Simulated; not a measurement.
# CrMo3: a scan of the volume, part 3 of 3

The task, for CrMo3: follow energy and moments against volume.

DFT PBEsol, scalar-relativistic, plane waves, PAW. The steps go on from the part before.

## 8. V/V0 = 1.18, start: large parallel starting moments

input.yaml reads:

```yaml
crystal:
  lattice:
    - [4.0984744089, 0.0, 0.0]
    - [0.0, 4.0984744089, 0.0]
    - [0.0, 0.0, 4.0984744089]
  atoms:
    - { symbol: Mo, position: [0.0, 0.5, 0.5] }
    - { symbol: Mo, position: [0.5, 0.0, 0.5] }
    - { symbol: Mo, position: [0.5, 0.5, 0.0] }
    - { symbol: Cr, position: [0.0, 0.0, 0.0], spin: 4.5 }
basis:
  ecutwfc: 420
kpoints:
  mp_grid: { grid: [12, 12, 12] }
hamiltonian:
  xc: pbesol
scf:
  occupations: { method: gaussian, width: 0.1 }
  lower_state_search: "off"
output:
  forces: true
  stress: true
  eigenvalues: true
  populations: true
  write_density: true
  write_potential: true
  elf: true
  volumetric_format: npy
magnetization:
  spin_polarized: true
```

Command:

```sh
$ dft run input.yaml --threads 2 --pin off --max-ram 4096MiB --backend cpu --events-out ev --progress --plain --runs-dir out
```

Log:

```text
Warning: RAYON_NUM_THREADS=2 ignored (pool sized by the plan → 2); use --threads N
Engine: dft, aarch64-unknown-linux-gnu
Pseudopotentials: kind: paw
Pseudopotential: Mo, paw, valence charge 14, recommended cutoff 420 eV (normal), Mo.paw
Pseudopotential: Cr, paw, valence charge 14, recommended cutoff 420 eV (normal), Cr.paw
Functional definition: PBEsol
  exchange = pbesol_x
  correlation = pbesol_c
Crystal: 4 atoms, lattice volume = 68.844 Å³
Basis set: ecut = 420 eV, 1357 PW (Γ), exchange–correlation on 60×60×60 points (8 copies of the dense FFT grid, shifted against one another)
Bands: 37, of which v1, the nominal top of the filled ones, is band 28 counted from 1 (27 counted from 0)
Symmetry: 48 space group operations
Space group: Pm-3m (ITA 221), of the structure as read, at distance tolerance 4.1e-5 Å
Magnetic group: BNS 221.92 (UNI 1594), of the structure as read, at distance tolerance 4.1e-5 Å
k-points: 84 of 1728
Non-local potential: Mo, projectors of the file, l = 0: 3, l = 1: 2, l = 2: 2, l = 3: 1
Non-local potential: Cr, projectors of the file, l = 0: 3, l = 1: 2, l = 2: 3, l = 3: 1
PAW form: soft (Blöchl's): semilocal exchange-correlation on the pseudo side does not see the compensation charge
PAW frozen core: Mo, regenerated for the run's functional, and the local potential with it (the file was generated under x = pbe(κ = 0.804, μ = 0.2195149727645171), c = pbe(β = 0.06672455060314922))
PAW frozen core: Cr, regenerated for the run's functional, and the local potential with it (the file was generated under x = pbe(κ = 0.804, μ = 0.2195149727645171), c = pbe(β = 0.06672455060314922))
PAW one-centre angular grid: Mo, 590 points (default); XC on 64 Gauss nodes
PAW one-centre angular grid: Cr, 590 points (default); XC on 64 Gauss nodes
Initial density: superposition of atomic densities (chi_scale 0.1, normalization cell, long waves kept (reshape's long-wave potential 0.00 eV rms))
Starting moments: Σ|m| = 4.5 μB on 1 of 4 sites
Initial wavefunctions: pseudopotential atomic-orbital guess
Functional: x = pbesol(κ = 0.804, μ = 0.12345679012345678), c = pbesol(β = 0.046)
SCF iter   1: F=—  HF=-18042.332290 eV  |F-HF|=—  |Δ(HF+E_count)|=         —  Δρ=7.48e-2 (↑7.48e-2 ↓6.39e-2)  dr2=1.18e1  dr2_m=9.12e-1  M=3.293 μB ∫|m|=3.387 μB  β_m=0.30  ethr=3.10e-3  ⟨swp⟩=4.7  Hψ=19487  notcnv=0
preconditioner: auto → Kerker (q_TF=auto, 2.636 Å⁻¹)  [metal: Δε(μ)=0.001 eV  Ē_g=4.509 eV  σ=0.100 eV  W_gap=0.01  n_scr=18 (ndim 8)  ℏωp=21.9 eV  f_vac=0.000  D(μ)=5.22/eV (n_scr^D=56)]
spin=Collinear: Kerker preconditioning applied to the charge; magnetization (m = ρ↑ − ρ↓) channel mixes plain (no charge-response kernel on spin).
SCF iter   2: F=—  HF=-18040.233536 eV  |F-HF|=—  |Δ(HF+E_count)|=    2.10e0  Δρ=6.06e-2 (↑6.06e-2 ↓4.51e-2)  dr2=5.13e0  dr2_m=7.86e-1  M=3.386 μB ∫|m|=3.447 μB  β_m=0.30  ethr=3.10e-3  ⟨swp⟩=2.3  Hψ=10881  notcnv=0  defer=369
SCF iter   3: F=—  HF=-18038.589514 eV  |F-HF|=—  |Δ(HF+E_count)|=    1.64e0  Δρ=2.71e-2 (↑1.88e-2 ↓2.71e-2)  dr2=1.59e-1  dr2_m=2.73e-1  M=3.710 μB ∫|m|=3.734 μB  β_m=0.30  ethr=3.10e-3  ⟨swp⟩=2.6  Hψ=11885  notcnv=0  defer=369
Mixer restart at iter 3: flushing history
spin-set hold released at iteration 3 (the charge has settled, or the pull on large starting moments outlasts its swing): the magnetisation degrees of freedom join the quasi-Newton model from the next iteration; the mixer history was flushed
SCF iter   4: F=—  HF=-18038.636944 eV  |F-HF|=—  |Δ(HF+E_count)|=   4.74e-2  Δρ=3.05e-2 (↑3.05e-2 ↓1.86e-2)  dr2=2.37e-1  dr2_m=3.53e-1  M=3.476 μB ∫|m|=3.513 μB  β_m=0.30  ethr=2.84e-4  ⟨swp⟩=2.1  Hψ=9760  notcnv=0  defer=393
SCF iter   5: F=—  HF=-18038.670314 eV  |F-HF|=—  |Δ(HF+E_count)|=   3.34e-2  Δρ=1.76e-2 (↑1.44e-2 ↓1.76e-2)  dr2=4.96e-2  dr2_m=1.43e-1  M=3.465 μB ∫|m|=3.511 μB  β_m=0.28  ethr=2.84e-4  ⟨swp⟩=2.2  Hψ=8159  notcnv=0  defer=393
SCF iter   6: F=—  HF=-18038.730695 eV  |F-HF|=—  |Δ(HF+E_count)|=   6.04e-2  Δρ=1.01e-2 (↑5.88e-3 ↓1.01e-2)  dr2=3.50e-2  dr2_m=3.63e-2  M=3.199 μB ∫|m|=3.282 μB  β_m=0.61  ethr=8.86e-5  ⟨swp⟩=2.3  Hψ=8628  notcnv=0  defer=395
SCF iter   7: F=—  HF=-18038.760390 eV  |F-HF|=—  |Δ(HF+E_count)|=   2.97e-2  Δρ=3.81e-3 (↑3.81e-3 ↓2.00e-3)  dr2=2.41e-2  dr2_m=1.16e-3  M=2.661 μB ∫|m|=2.842 μB  β_m=0.81  ethr=6.25e-5  ⟨swp⟩=2.2  Hψ=9009  notcnv=0  defer=395
SCF iter   8: F=—  HF=-18038.759462 eV  |F-HF|=—  |Δ(HF+E_count)|=   9.28e-4  Δρ=1.96e-3 (↑1.96e-3 ↓5.49e-4)  dr2=2.83e-3  dr2_m=6.33e-4  M=2.680 μB ∫|m|=2.862 μB  β_m=0.90  ethr=4.30e-5  ⟨swp⟩=1.1  Hψ=6623  notcnv=0  defer=364
SCF iter   9: F=—  HF=-18038.759478 eV  |F-HF|=—  |Δ(HF+E_count)|=   1.57e-5  Δρ=2.96e-4 (↑2.96e-4 ↓1.02e-4)  dr2=7.77e-5  dr2_m=1.44e-5  M=2.642 μB ∫|m|=2.837 μB  β_m=0.95  ethr=5.06e-6  ⟨swp⟩=1.9  Hψ=6900  notcnv=0  defer=364
SCF iter  10: F=—  HF=-18038.759477 eV  |F-HF|=—  |Δ(HF+E_count)|=   6.46e-7  Δρ=8.71e-5 (↑8.71e-5 ↓6.13e-5)  dr2=2.17e-5  dr2_m=2.88e-7  M=2.639 μB ∫|m|=2.834 μB  β_m=0.98  ethr=1.39e-7  ⟨swp⟩=2.0  Hψ=7874  notcnv=0  defer=359
SCF iter  11: F=—  HF=-18038.759476 eV  |F-HF|=—  |Δ(HF+E_count)|=   8.91e-7  Δρ=2.96e-5 (↑2.00e-5 ↓2.96e-5)  dr2=2.58e-6  dr2_m=3.83e-8  M=2.637 μB ∫|m|=2.832 μB  β_m=0.99  ethr=3.88e-8  ⟨swp⟩=1.5  Hψ=6312  notcnv=0  defer=358
SCF iter  12: F=—  HF=-18038.759476 eV  |F-HF|=—  |Δ(HF+E_count)|=   3.90e-8  Δρ=1.45e-5 (↑1.30e-5 ↓1.45e-5)  dr2=7.29e-7  dr2_m=3.61e-9  M=2.638 μB ∫|m|=2.833 μB  β_m=0.83  ethr=4.61e-9  ⟨swp⟩=1.0  Hψ=5854  notcnv=0  defer=358
SCF iter  13: F=-18038.759476 eV  HF=-18038.759476 eV  |F-HF|=1.16e-10  |Δ(HF+E_count)|=   1.53e-8  Δρ=2.83e-6 (↑2.20e-6 ↓2.83e-6)  dr2=1.58e-9  dr2_m=3.68e-9  M=2.638 μB ∫|m|=2.833 μB  ethr=1.79e-10  ⟨swp⟩=9.9  Hψ=33515  notcnv=0
SCF 1 converged in 13 iterations: F = -18038.759476 eV  dr2 = 1.58e-9
SCF converged after 13 iterations
Magnetization: 2.6383 μB (29.3192 up, 26.6808 down)
Absolute magnetization: 2.8358 μB (∫|ρ↑−ρ↓|, with the PAW one-centre terms)
Spin contamination: 0.3299 ħ² per cell (⟨S²⟩ above its minimum at these occupations)
Per-site moments (μB) at R_I (Å): [(-0.015456363805801105, 1.1954493569092457), (-0.015456363805800654, 1.1954493569092457), (-0.015456363805800887, 1.1954493569092457), (2.4868622889174112, 1.1954493569092457)]
Free energy (F): -18038.759476 eV
Harris-Foulkes:  -18038.759476 eV  (|F-HF|=1.16e-10)
Internal energy: -18038.724119 eV  (E = F + TS)
E sigma→0 (E₀):  -18038.741798 eV
Entropy (-TS):   -0.035357 eV (-8.839 meV/atom)
Fermi energy:    16.762369 eV
--- Per-component energies (eV) ---
  E_band       = -496.350833
  E_kinetic    = 1647.044153
  E_local      = -4089.480084  (includes V_loc(G=0)·N_el)
  E_nonlocal   = 515.360058
  E_hartree    = 1478.155988
  E_xc         = -677.794291
  E_vxc        = -852.291682  (∫ρ·V_xc dr)
  E_paw        = -10598.255467  (= ΣΔE_a)
  E_vpaw       = -673.296306  (= ΣTr[D̂ρ^β])
  E_aug_tail   = 0.000474  (compensation charges beyond the density's cutoff)
  E_ewald      = -6314.542848
  E_core_change = 0.787898  (= ΣΔE_core)
  E_smearing   = -0.035357  (= −TS)
  E_closure    = -0.000000  (closes the sum)
  Σ components = -18038.759476   (vs F -18038.759476, Δ=0.00e0)
--- Forces (eV/Å), atoms counted from 1 ---
  atom   1  Mo     0.00000000     0.00000000     0.00000000
  atom   2  Mo     0.00000000    -0.00000000     0.00000000
  atom   3  Mo     0.00000000     0.00000000    -0.00000000
  atom   4  Cr    -0.00000000    -0.00000000    -0.00000000
  max |Σ_I F_I| component: 9.23e-29 eV/Å
--- Stress (GPa, compression-positive) ---
      -25.834944      -0.000000       0.000000
        0.000000     -25.834944       0.000000
        0.000000       0.000000     -25.834944
  P = ⅓ Tr σ = -25.8349 GPa (-258.349 kbar)
--- Band table (eV; the first three rows and the last of 168) ---
  k-point 0 ↑: bands = ["-55.4390", "-43.9906", "-43.8251", "-43.8251", "-26.8843", "-26.8843", "-26.8843", "-18.3196", "-18.3196", "-18.3196", "-17.8912", "-17.8912", "-17.8912", "-17.6370", "-17.6370", "-17.6370", "10.0559", "12.1168", "12.7251", "12.7251", "13.1574", "13.1574", "13.1574", "15.8562", "15.8562", "15.8562", "17.3795", "17.3795", "19.0212", "19.0212", "19.0212", "19.4027", "19.4027", "19.7024", "19.7024", "19.7024", "20.2880"]
  k-point 1 ↑: bands = ["-55.4390", "-43.9882", "-43.8276", "-43.8251", "-26.8843", "-26.8843", "-26.8843", "-18.3131", "-18.3131", "-18.3094", "-17.8934", "-17.8934", "-17.8921", "-17.6500", "-17.6420", "-17.6420", "10.1384", "12.1783", "12.7589", "12.7898", "13.1941", "13.2101", "13.2101", "15.7989", "15.8939", "15.8939", "17.3156", "17.3917", "18.5509", "18.5509", "19.0108", "19.2131", "19.3829", "19.5290", "19.7700", "19.7700", "20.1877"]
  k-point 2 ↑: bands = ["-55.4389", "-43.9809", "-43.8349", "-43.8250", "-26.8842", "-26.8841", "-26.8841", "-18.2947", "-18.2947", "-18.2794", "-17.9001", "-17.9001", "-17.8947", "-17.6880", "-17.6557", "-17.6557", "10.3812", "12.3533", "12.8519", "12.9761", "13.3031", "13.3672", "13.3672", "15.6339", "16.0040", "16.0040", "17.1274", "17.4275", "17.7997", "17.7997", "18.6673", "18.9842", "19.1242", "19.3143", "19.5183", "19.5183", "19.9144"]
  k-point 83 ↓: bands = ["-52.9711", "-43.8929", "-43.8929", "-43.8929", "-24.4556", "-24.4556", "-24.4556", "-18.5515", "-18.2763", "-18.2763", "-18.2763", "-17.6864", "-17.6864", "-17.6864", "-17.6565", "-17.6565", "12.4722", "13.0317", "13.0317", "13.0317", "15.9402", "15.9402", "15.9402", "16.4912", "16.4912", "16.4912", "16.9978", "16.9978", "17.7049", "17.7049", "17.7049", "18.0848", "19.9137", "19.9137", "19.9137", "19.9853", "19.9853"]
--- Löwdin populations: 4 sites ---
  site symbol       q [e]    m [muB]
     0     Mo     14.0024    -0.0358
     1     Mo     14.0024    -0.0358
     2     Mo     14.0024    -0.0358
     3     Cr     13.6381     2.7080
  spilling = 0.006337 (of n_electrons = 56.000000)
```

Wall time 36 s (2 threads of Arm Neoverse N1, shared host); peak memory 0.55 GiB.

Site by site:

| atom | moment in the atom's sphere (μB) | Löwdin electrons |
| --- | --- | --- |
| Mo1 | -0.02 | 14.00 |
| Mo2 | -0.02 | 14.00 |
| Mo3 | -0.02 | 14.00 |
| Cr4 | 2.49 | 13.64 |

The Löwdin counts miss 0.35 of the 56 electrons, which the atomic orbitals do not span, so they are no charges.

Density in a lattice plane of the grid's cell (edges 4.10 and 4.10 Å, at 0.000 of the third edge), which holds Mo and Cr.

Ten even steps from ' ' (0.15 e/Å³) to '@' (22.70 e/Å³):
```
%%**==::                                  ::==**
==--::..                                  ..::--
....                                          ..
                                                
                                                
                                                
                    ..........                  
                  ....::::::....                
                  ..::::::::::..                
                ..::::::::::::::..              
                  ..::::::::::..                
                  ....::::::....                
                    ..........                  
                                                
                                                
                                                
....                                          ..
==--::..                                  ..::--
%%**==::                                  ::==**
@@%%++::..                              ..::++%%
```
Columns run along the first of these edges and rows up along the second, over one cell in 24 and 20 even steps from the bottom left corner. Atoms in the plane (fractional): Mo at (0.50, 0.50), Cr at (0.00, 0.00).

ELF in the same plane.

Ten even steps from ' ' (0.13) to '@' (0.95):
```
@@@@%%**--..    ::::----------::::    ..--**%%@@
%%%%##==::    ..::::::::::::::::::..    ::==##%%
++++--::    ....::::..........::::....    ::--++
....      ....::....          ....::....      ..
        ........        ..        ........      
    ....::....  ..::----------::..  ....::....  
::::::::::..  ..::==**********==::..  ..::::::::
----::::..    ::==**##******##**==::    ..::::--
----::::..    --**##**++==++**##**--    ..::::--
----::::..  ..--**##**--::--**##**--..  ..::::--
----::::..    --**##**++==++**##**--    ..::::--
----::::..    ::==**##******##**==::    ..::::--
::::::::::..  ..::==**********==::..  ..::::::::
    ....::....  ..::----------::..  ....::....  
        ........        ..        ........      
....      ....::....          ....::....      ..
++++--::    ....::::..........::::....    ::--++
%%%%##==::    ..::::::::::::::::::..    ::==##%%
@@@@%%**--..    ::::----------::::    ..--**%%@@
@@@@@@##==..    ..::----------::..    ..==##@@@@
```
Columns run along the first of these edges and rows up along the second, over one cell in 24 and 20 even steps from the bottom left corner. Atoms in the plane (fractional): Mo at (0.50, 0.50), Cr at (0.00, 0.00).

Both are smooth fields of the valence electrons: close to the nuclei they are not physical.

Spin density (up less down) in a lattice plane of the grid's cell (edges 4.10 and 4.10 Å, at 0.000 of the third edge), which holds Mo and Cr.

Values in e/Å³, 12 rows by 12 columns:
```
 2.04  1.18  0.34  0.08  0.02  0.00  0.00  0.00  0.02  0.08  0.34  1.18
 0.53  0.34  0.14  0.05  0.02  0.00  0.00  0.00  0.02  0.05  0.14  0.34
 0.10  0.08  0.05  0.03  0.01  0.00 -0.01  0.00  0.01  0.03  0.05  0.08
 0.03  0.02  0.02  0.01 -0.01 -0.02 -0.01 -0.02 -0.01  0.01  0.02  0.02
 0.00  0.00  0.00  0.00 -0.02 -0.01 -0.01 -0.01 -0.02  0.00  0.00  0.00
 0.00  0.00  0.00 -0.01 -0.01 -0.01 -0.01 -0.01 -0.01 -0.01  0.00  0.00
 0.00  0.00  0.00  0.00 -0.02 -0.01 -0.01 -0.01 -0.02  0.00  0.00  0.00
 0.03  0.02  0.02  0.01 -0.01 -0.02 -0.01 -0.02 -0.01  0.01  0.02  0.02
 0.10  0.08  0.05  0.03  0.01  0.00 -0.01  0.00  0.01  0.03  0.05  0.08
 0.53  0.34  0.14  0.05  0.02  0.00  0.00  0.00  0.02  0.05  0.14  0.34
 2.04  1.18  0.34  0.08  0.02  0.00  0.00  0.00  0.02  0.08  0.34  1.18
 3.86  2.04  0.53  0.10  0.03  0.00  0.00  0.00  0.03  0.10  0.53  2.04
```
Columns run along the first of these edges and rows up along the second, over one cell in 12 and 12 even steps from the bottom left corner. Atoms in the plane (fractional): Mo at (0.50, 0.50), Cr at (0.00, 0.00).

Maxima of ELF outside the ion cores: 0.50 between the atoms, 1.7 Å from Cr.

This run gives -4509.6854 eV/atom at zero smearing, pressure -25.83 GPa and no gap on the mesh. Site moments in spheres: Cr +2.49 μB; cell moment 2.64 μB.

## 9. The sweep of the volume side by side

The cell is scaled evenly at fixed fractional positions; V0 is the volume of the base cell. Start: large parallel starting moments. Site moments are spin moments in atom-centred spheres that scale with the neighbour distance.

| V/V0 | energy above the lowest (meV/atom) | pressure (GPa) | cell moment (μB) | site moments (μB) |
| --- | --- | --- | --- | --- |
| 0.80 | 668 | 87.8 | 0.00 | none over 0.05 |
| 0.86 | 292 | 51.9 | 0.00 | none over 0.05 |
| 0.92 | 85.3 | 25.2 | 0.00 | none over 0.05 |
| 0.96 | 19.7 | 11.3 | 0.00 | none over 0.05 |
| 1.00 | 0.00 | 0.0 | 0.00 | none over 0.05 |
| 1.04 | 17.6 | -8.2 | 1.10 | Cr +1.10 |
| 1.10 | 88.4 | -17.4 | 1.92 | Cr +1.88 |
| 1.18 | 249 | -25.8 | 2.64 | Cr +2.49 |

## 10. Results

What follows sums up all 3 parts.

| quantity | value |
| --- | --- |
| lowest point, start “large parallel starting moments” | V/V0 = 1.00 |

**Reading.** For the start “large parallel starting moments” the lowest point lies at V/V0 = 1.00. The pressure passes through zero near V/V0 = 1.000, about 14.58 Å³/atom. The moments vanish at V/V0 = 1.00 and below and stand from 1.04 up, reaching 2.49 μB: expansion narrows the bands and favours magnetism.
